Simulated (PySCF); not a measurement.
**C4H8OSi (SMILES [SiH3]OC=C1CC1): levels of theory compared**

Wanted: a comparison of 5 runs (HF/STO-3G, PBE/6-31G**, PBE0/def2-SVP, TPSS/def2-SVP, TPSS/pcseg-1) of C4H8OSi. Input form: a Python script.

Program for the calculation: PySCF 2.14.0.

### 1 Starting point

C4H8OSi has 14 atoms, charge 0, and is taken as a singlet. As SMILES, `[SiH3]OC=C1CC1`. The coordinates come from a GFN2-xTB relaxation. This is one conformer, not always the lowest.

Bond lengths: Si1–O2 1.625 Å, O2–C3 1.354 Å, C3–C4 1.310 Å, C4–C5 1.467 Å, C4–C6 1.464 Å, C5–C6 1.516 Å, Si1–H7 1.464 Å, Si1–H8 1.464 Å, Si1–H9 1.455 Å, C3–H10 1.085 Å, C5–H11 1.081 Å, C5–H12 1.081 Å, C6–H13 1.081 Å, C6–H14 1.081 Å. Some angles: Si1–O2–C3 132.7°, O2–C3–C4 126.0°, C3–C4–C5 149.3°, C3–C4–C6 148.4°, C5–C4–C6 62.3°, C4–C5–C6 58.8°, C4–C6–C5 58.9°, O2–Si1–H7 111.4°, O2–Si1–H8 111.3°, O2–Si1–H9 98.7°.

### 2 Energy and forces at HF/STO-3G (run 1)

Contents of calc.py:

```python
# [SiH3]OC=C1CC1
import pyscf.grad
from pyscf import gto

mol = gto.M(
    atom=[
    ('Si', (-0.625960, 0.043400, 2.295620)),
    ('O', (0.794020, 0.457520, 1.621770)),
    ('C', (1.236390, 0.462040, 0.342600)),
    ('C', (0.546670, 0.107190, -0.712720)),
    ('C', (-0.707310, -0.384560, -1.293190)),
    ('C', (0.493920, -0.075990, -2.164210)),
    ('H', (-1.720770, 0.871110, 1.785100)),
    ('H', (-0.943680, -1.364250, 2.046710)),
    ('H', (-0.298090, 0.320110, 3.685920)),
    ('H', (2.263560, 0.802890, 0.270170)),
    ('H', (-1.557450, 0.281760, -1.336600)),
    ('H', (-0.979650, -1.420000, -1.142440)),
    ('H', (0.460140, 0.800210, -2.796720)),
    ('H', (1.038200, -0.901440, -2.602000)),
],
    basis='sto-3g',
    spin=0,
    verbose=4,
    max_memory=1860,
)

calc0 = mol.RHF()
calc0.conv_tol = 1e-10
calc0.kernel()
if not calc0.converged:
    calc0 = calc0.newton().run(calc0.mo_coeff, calc0.mo_occ)

e_tot = calc0.e_tot
print('E(%s) = %.9f' % ('HF', e_tot))
grad = calc0.Gradients().kernel()
calc0.analyze()
```

On the command line:

```
OMP_NUM_THREADS=1 python calc.py
```

The program printed:

```text
PySCF version 2.14.0

[... 84 lines left out ...]
One-electron Energy =                -1269.872328729949686
[... 10 lines left out ...]
MO #6   energy= -10.9956659861664  occ= 2
[... 8 lines left out ...]
MO #15  energy= -0.730021130255082 occ= 2
[... 8 lines left out ...]
MO #24  energy= -0.409336562687853 occ= 2
[... 8 lines left out ...]
MO #33  energy= 0.577483366303464  occ= 0
[... 8 lines left out ...]
MO #42  energy= 1.1577870756316    occ= 0
[... 59 lines left out ...]
Dipole moment(X, Y, Z, Debye): -0.93651, -0.29788,  0.24809
```

Run time: 2.7 s. Hardware: 1 thread of Arm Neoverse V2, shared host; peak memory 0.12 GiB.

### 3 Energy and gradient at PBE/6-31G(d,p) (spherical functions) (run 2)

Contents of job.py:

```python
# [SiH3]OC=C1CC1
from pyscf import gto, dft

system = gto.M(
    atom='''
Si    -1.182893     0.082014     4.338093
O      1.500480     0.864587     3.064701
C      2.336438     0.873129     0.647420
C      1.033057     0.202560    -1.346846
C     -1.336622    -0.726713    -2.443775
C      0.933374    -0.143600    -4.089764
H     -3.251784     1.646159     3.373350
H     -1.783297    -2.578059     3.867721
H     -0.563308     0.604920     6.965379
H      4.277508     1.517242     0.510547
H     -2.943154     0.532449    -2.525808
H     -1.851270    -2.683411    -2.158899
H      0.869539     1.512178    -5.285035
H      1.961914    -1.703475    -4.917067
''',
    basis='6-31g**',
    spin=0,
    unit='bohr',
    max_memory=1860,
    verbose=4,
)

mf = dft.RKS(system)
mf.xc = 'pbe'
mf.conv_tol = 1e-10
mf.grids.level = 5
mf.kernel()
if not mf.converged:
    mf = mf.newton().run(mf.mo_coeff, mf.mo_occ)

energy = mf.e_tot
print('Final energy', energy)
grad = mf.nuc_grad_method().kernel()
dip = mf.dip_moment()
pop, q = mf.mulliken_pop()
```

On the command line:

```
OMP_NUM_THREADS=1 python job.py
```

The program printed:

```text
PySCF version 2.14.0

[... 89 lines left out ...]
converged SCF energy = -521.434284944469
Final energy -521.4342849444695
[... 12 lines left out ...]
Dipole moment(X, Y, Z, Debye): -0.59177, -0.29198, -0.76236
[... 143 lines left out ...]
charge of   13H =      0.13623
```

It took 80 s on 1 thread of Arm Neoverse V2, shared host; peak memory 1.4 GiB.

Run 3 isn't shown in full; the table further down has it.

### 4 Energy and gradient at TPSS/def2-SVP (run 4)

Contents of job.py:

```python
# [SiH3]OC=C1CC1
from pyscf import gto, dft

mol = gto.Mole()
mol.atom = [
    ('Si', (-0.625960, 0.043400, 2.295620)),
    ('O', (0.794020, 0.457520, 1.621770)),
    ('C', (1.236390, 0.462040, 0.342600)),
    ('C', (0.546670, 0.107190, -0.712720)),
    ('C', (-0.707310, -0.384560, -1.293190)),
    ('C', (0.493920, -0.075990, -2.164210)),
    ('H', (-1.720770, 0.871110, 1.785100)),
    ('H', (-0.943680, -1.364250, 2.046710)),
    ('H', (-0.298090, 0.320110, 3.685920)),
    ('H', (2.263560, 0.802890, 0.270170)),
    ('H', (-1.557450, 0.281760, -1.336600)),
    ('H', (-0.979650, -1.420000, -1.142440)),
    ('H', (0.460140, 0.800210, -2.796720)),
    ('H', (1.038200, -0.901440, -2.602000)),
]
mol.verbose = 3
mol.charge = 0
mol.basis = 'def2-svp'
mol.max_memory = 1860
mol.build()

mf = dft.RKS(mol, xc='tpss')
mf.grids.level = 5
mf.conv_tol = 1e-10
mf.kernel()
if not mf.converged:
    mf = mf.newton().run(mf.mo_coeff, mf.mo_occ)

e_final = mf.e_tot
print(f'total energy: {e_final:.8f} hartree')
grad = mf.nuc_grad_method().kernel()
mf.analyze()
```

On the command line:

```
OMP_NUM_THREADS=1 python job.py
```

The program printed:

```text
converged SCF energy = -521.713424593517
[... 27 lines left out ...]
MO #18  energy= -0.440589341341427 occ= 2
[... 21 lines left out ...]
MO #40  energy= 0.216170498973077  occ= 0
[... 21 lines left out ...]
MO #62  energy= 0.650708362256942  occ= 0
[... 21 lines left out ...]
MO #84  energy= 1.45323568122002   occ= 0
[... 21 lines left out ...]
MO #106 energy= 2.10781089592141   occ= 0
[... 21 lines left out ...]
MO #128 energy= 3.51648152511134   occ= 0
[... 15 lines left out ...]
Dipole moment(X, Y, Z, Debye): -0.49955, -0.25758, -0.74016
```

It took 2.4 min on 1 thread of Arm Neoverse V2, shared host; peak memory 1.4 GiB.

### 5 Energy and forces at TPSS/pcseg-1 (run 5)

Contents of run.py:

```python
# [SiH3]OC=C1CC1
import pyscf.grad
from pyscf import gto, dft

mol = gto.Mole()
mol.atom = [
    ('Si', (-0.625960, 0.043400, 2.295620)),
    ('O', (0.794020, 0.457520, 1.621770)),
    ('C', (1.236390, 0.462040, 0.342600)),
    ('C', (0.546670, 0.107190, -0.712720)),
    ('C', (-0.707310, -0.384560, -1.293190)),
    ('C', (0.493920, -0.075990, -2.164210)),
    ('H', (-1.720770, 0.871110, 1.785100)),
    ('H', (-0.943680, -1.364250, 2.046710)),
    ('H', (-0.298090, 0.320110, 3.685920)),
    ('H', (2.263560, 0.802890, 0.270170)),
    ('H', (-1.557450, 0.281760, -1.336600)),
    ('H', (-0.979650, -1.420000, -1.142440)),
    ('H', (0.460140, 0.800210, -2.796720)),
    ('H', (1.038200, -0.901440, -2.602000)),
]
mol.spin = 0
mol.verbose = 4
mol.basis = 'pcseg-1'
mol.max_memory = 1860
mol.build()

calc0 = dft.RKS(mol)
calc0.xc = 'tpss'
calc0.conv_tol = 1e-10
calc0.grids.level = 5
calc0.kernel()
if not calc0.converged:
    calc0 = calc0.newton().run(calc0.mo_coeff, calc0.mo_occ)

e_final = calc0.e_tot
print('Final energy', e_final)
grad = calc0.Gradients().kernel()
calc0.analyze()
```

On the command line:

```
OMP_NUM_THREADS=1 python run.py
```

The program printed:

```text
PySCF version 2.14.0

[... 120 lines left out ...]
MO #13  energy= -0.667878472418278 occ= 2
[... 22 lines left out ...]
MO #36  energy= 0.0976609251394889 occ= 0
[... 22 lines left out ...]
MO #59  energy= 0.588490070003772  occ= 0
[... 22 lines left out ...]
MO #82  energy= 1.51429640938657   occ= 0
[... 22 lines left out ...]
MO #105 energy= 2.2085440833956    occ= 0
[... 22 lines left out ...]
MO #128 energy= 3.45878710302669   occ= 0
[... 145 lines left out ...]
Dipole moment(X, Y, Z, Debye): -0.62175, -0.29952, -0.73337
```

Wall time 2.5 min (1 thread of Arm Neoverse V2, shared host); peak memory 1.4 GiB.

### 6 All runs side by side

```
run                              level  integration grid  energy (Eh)  dipole moment (D)  HOMO energy (eV)  LUMO energy (eV)  wall time
  1                          HF/STO-3G                 –  -513.646992               1.01             -6.74              8.91      2.7 s
  2  PBE/6-31G** (spherical functions)                 5  -521.434285               1.01             -5.15             -0.17       80 s
  3                      PBE0/def2-SVP                 5  -521.247952               1.00             -6.61              0.57       68 s
  4                      TPSS/def2-SVP                 5  -521.713425               0.93             -5.45             -0.23    2.4 min
  5                       TPSS/pcseg-1                 5  -521.913186               1.01             -5.54             -0.33    2.5 min
```

### 7 What came out

| quantity | value |
| --- | --- |
| run 5: total energy | -521.91319 Eh |
| run 5: dipole moment | 1.01 D |
| run 5: HOMO energy | -5.54 eV |
| run 5: LUMO energy | -0.33 eV |
| run 5: HOMO–LUMO gap | 5.22 eV |
| run 5: largest force on an atom | 1.757 eV/Å |

What this shows: The dipole moment (its size) runs from 0.93 D (TPSS/def2-SVP) to 1.01 D (HF/STO-3G). The two ends differ in method and basis. The HOMO–LUMO gap runs from 4.98 eV (PBE/6-31G**) to 15.66 eV (HF/STO-3G). Totals of different functionals can't be ranked against each other. In run 1 the basis is minimal, so the values are rough. All runs together took 7.4 min, the longest 2.5 min.
